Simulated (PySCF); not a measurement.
**C3H5AlO (SMILES C#[C][AlH][O]C) at 6 levels**

Aim: a comparison of 6 runs (HF/STO-3G, HF/def2-SVP, B3LYP/6-31G*, M06-2X/cc-pVDZ, PBE0/def2-SVP) of C3H5AlO. 

The calculation is run with PySCF 2.14.0.

**1. Starting point**

C3H5AlO: 10 atoms, total charge 0, spin state singlet. SMILES: `C#[C][AlH][O]C`. The shape comes from GFN2-xTB, which is rough for such elements, and wasn't checked as a minimum. This is one conformer, not always the lowest.

Bond lengths: C1–C2 1.211 Å, C2–Al3 1.946 Å, Al3–O4 1.646 Å, O4–C5 1.400 Å, C1–H6 1.055 Å, Al3–H7 1.523 Å, C5–H8 1.093 Å, C5–H9 1.092 Å, C5–H10 1.092 Å. Some angles: C1–C2–Al3 179.8°, C2–Al3–O4 123.9°, Al3–O4–C5 178.8°, C2–C1–H6 179.5°, C2–Al3–H7 121.9°, O4–Al3–H7 114.2°, O4–C5–H8 110.0°, O4–C5–H9 110.0°, O4–C5–H10 109.9°, H8–C5–H9 108.9°.

**2. Energy and gradient at HF/STO-3G (run 1)**

run.py reads:

```python
# C#[C][AlH][O]C
import pyscf.grad
from pyscf import gto, scf

molecule = gto.M(
    atom=[
    ('C', (-2.151750, 0.993790, 2.324960)),
    ('C', (-1.261160, 0.374560, 1.787320)),
    ('Al', (0.170430, -0.617370, 0.918910)),
    ('O', (0.663040, -0.350310, -0.628490)),
    ('C', (1.062140, -0.102120, -1.946920)),
    ('H', (-2.924930, 1.530900, 2.802200)),
    ('H', (0.935970, -1.720790, 1.636980)),
    ('H', (0.696540, -0.895450, -2.603190)),
    ('H', (0.657360, 0.853600, -2.287070)),
    ('H', (2.152360, -0.066810, -2.004710)),
],
    verbose=3,
    max_memory=1860,
    spin=0,
    basis='sto-3g',
    charge=0,
)

hf = scf.RHF(molecule)
hf.conv_tol = 1e-10
hf.kernel()
if not hf.converged:
    hf = hf.newton().run(hf.mo_coeff, hf.mo_occ)

e_tot = hf.e_tot
print('Final energy', e_tot)
grad = hf.Gradients().kernel()
dip = hf.dip_moment()
pop, q = hf.mulliken_pop()
```

Run with:

```bash
$ OMP_NUM_THREADS=1 python run.py
```

The log of the run:

```text
converged SCF energy = -427.93130751099
Final energy -427.93130751099
[... 8 lines left out ...]
Dipole moment(X, Y, Z, Debye):  0.47959, -0.19665, -0.59562
[... 45 lines left out ...]
charge of    9H =      0.04997
```

Wall time 2.8 s (1 thread of Intel Xeon at 2.70GHz, shared host); peak memory 0.12 GiB.

**3. Energy and gradient at HF/def2-SVP (run 2)**

geometry.xyz reads:

```xyz
10
C3H5AlO
C     -2.151750     0.993790     2.324960
C     -1.261160     0.374560     1.787320
Al     0.170430    -0.617370     0.918910
O      0.663040    -0.350310    -0.628490
C      1.062140    -0.102120    -1.946920
H     -2.924930     1.530900     2.802200
H      0.935970    -1.720790     1.636980
H      0.696540    -0.895450    -2.603190
H      0.657360     0.853600    -2.287070
H      2.152360    -0.066810    -2.004710
```

job.py reads:

```python
import pyscf.grad
from pyscf import gto, scf

molecule = gto.M(
    atom='geometry.xyz',
    basis='def2-svp',
    verbose=4,
    charge=0,
    max_memory=1860,
)

hf = scf.RHF(molecule)
hf.conv_tol = 1e-10
hf.kernel()
if not hf.converged:
    hf = hf.newton().run(hf.mo_coeff, hf.mo_occ)

e_tot = hf.e_tot
print('E = %.10f Eh' % e_tot)
grad = hf.Gradients().kernel()
dip = hf.dip_moment()
pop, q = hf.mulliken_pop()
```

Run with:

```bash
$ OMP_NUM_THREADS=1 python job.py
```

The log of the run:

```text
PySCF version 2.14.0

[... 68 lines left out ...]
converged SCF energy = -433.061715874566
[... 12 lines left out ...]
Dipole moment(X, Y, Z, Debye): -0.15054,  0.62784, -0.99444
[... 110 lines left out ...]
charge of    9H =      0.01623
```

It took 10 s on 1 thread of Intel Xeon at 2.70GHz, shared host; peak memory 0.21 GiB.

Run 3 isn't shown in full; the table further down has it.

**4. Energy and forces at B3LYP/6-31G(d) (Cartesian functions) (run 4)**

calc.py reads:

```python
import pyscf.grad
from pyscf import gto, dft

molecule = gto.Mole()
molecule.atom = '''
C     -4.066218     1.877991     4.393538
C     -2.383247     0.707816     3.377545
Al     0.322066    -1.166660     1.736488
O      1.252964    -0.661990    -1.187674
C      2.007154    -0.192979    -3.679146
H     -5.527317     2.892982     5.295391
H      1.768727    -3.251822     3.093444
H      1.316270    -1.692155    -4.919316
H      1.242230     1.613070    -4.321936
H      4.067371    -0.126253    -3.788353
'''
molecule.max_memory = 1860
molecule.cart = True
molecule.charge = 0
molecule.verbose = 4
molecule.basis = '6-31g*'
molecule.unit = 'bohr'
molecule.build()

mf = dft.RKS(molecule, xc='b3lyp')
mf.conv_tol = 1e-10
mf.grids.level = 5
mf.kernel()
if not mf.converged:
    mf = mf.newton().run(mf.mo_coeff, mf.mo_occ)

e_final = mf.e_tot
print(f'total energy: {e_final:.8f} hartree')
grad = mf.Gradients().kernel()
dip = mf.dip_moment()
pop, q = mf.mulliken_pop()
```

Run with:

```bash
$ OMP_NUM_THREADS=1 python calc.py
```

The log of the run:

```text
PySCF version 2.14.0

[... 81 lines left out ...]
converged SCF energy = -434.95432024532
total energy: -434.95432025 hartree
[... 12 lines left out ...]
Dipole moment(X, Y, Z, Debye): -0.12410,  0.61240, -1.03087
[... 100 lines left out ...]
charge of    9H =      0.14625
```

Wall time 49 s (1 thread of Intel Xeon at 2.70GHz, shared host); peak memory 0.91 GiB.

Run 5 isn't shown in full; the table further down has it.

**5. Energy and gradient at PBE0/def2-SVP (run 6)**

input.py reads:

```python
from pyscf import gto, dft

molecule = gto.M(
    atom='''
C   -2.151750   0.993790   2.324960
C   -1.261160   0.374560   1.787320
Al   0.170430  -0.617370   0.918910
O    0.663040  -0.350310  -0.628490
C    1.062140  -0.102120  -1.946920
H   -2.924930   1.530900   2.802200
H    0.935970  -1.720790   1.636980
H    0.696540  -0.895450  -2.603190
H    0.657360   0.853600  -2.287070
H    2.152360  -0.066810  -2.004710
''',
    spin=0,
    verbose=4,
    charge=0,
    basis='def2-svp',
    max_memory=1860,
)

ks = dft.RKS(molecule)
ks.xc = 'pbe0'
ks.grids.level = 5
ks.conv_tol = 1e-10
ks.kernel()
if not ks.converged:
    ks = ks.newton().run(ks.mo_coeff, ks.mo_occ)

e_final = ks.e_tot
print('E = %.10f Eh' % e_final)
grad = ks.nuc_grad_method().kernel()
dip = ks.dip_moment()
pop, q = ks.mulliken_pop()
```

Run with:

```bash
$ OMP_NUM_THREADS=1 python input.py
```

The log of the run:

```text
PySCF version 2.14.0

[... 79 lines left out ...]
converged SCF energy = -434.384113747155
[... 13 lines left out ...]
Dipole moment(X, Y, Z, Debye): -0.07008,  0.58609, -1.08587
[... 110 lines left out ...]
charge of    9H =      0.03519
```

Run time: 43 s. Hardware: 1 thread of Intel Xeon at 2.70GHz, shared host; peak memory 1 GiB.

**6. Overview of the runs**

| run | level | integration grid | Cartesian functions | energy (Eh) | dipole moment (D) | HOMO energy (eV) | LUMO energy (eV) | wall time |
| --- | --- | --- | --- | --- | --- | --- | --- | --- |
| 1 | HF/STO-3G | – | no | -427.931308 | 0.79 | -7.87 | 8.40 | 2.8 s |
| 2 | HF/def2-SVP | – | no | -433.061716 | 1.19 | -10.74 | 2.03 | 10 s |
| 3 | B3LYP/6-31G* (spherical functions) | 5 | no | -434.948987 | 1.20 | -7.42 | -1.03 | 52 s |
| 4 | B3LYP/6-31G* (Cartesian functions) | 5 | yes | -434.954320 | 1.21 | -7.42 | -1.02 | 49 s |
| 5 | M06-2X/cc-pVDZ | 5 | no | -434.851625 | 1.12 | -9.18 | -0.32 | 72 s |
| 6 | PBE0/def2-SVP | 5 | no | -434.384114 | 1.24 | -7.87 | -0.93 | 43 s |

**7. Summary of results**

| quantity | value |
| --- | --- |
| run 6: total energy | -434.38411 Eh |
| run 6: dipole moment | 1.24 D |
| run 6: HOMO energy | -7.87 eV |
| run 6: LUMO energy | -0.93 eV |
| run 6: HOMO–LUMO gap | 6.93 eV |
| run 6: largest force on an atom | 1.675 eV/Å |

What this shows: The dipole moment (its size) runs from 0.79 D (HF/STO-3G) to 1.24 D (PBE0/def2-SVP). The two ends differ in method and basis. The HOMO–LUMO gap runs from 6.39 eV (B3LYP/6-31G*) to 16.26 eV (HF/STO-3G). Totals of different functionals can't be ranked against each other. In run 1 the basis is minimal, so the values are rough. All runs together took 3.8 min, the longest 72 s.
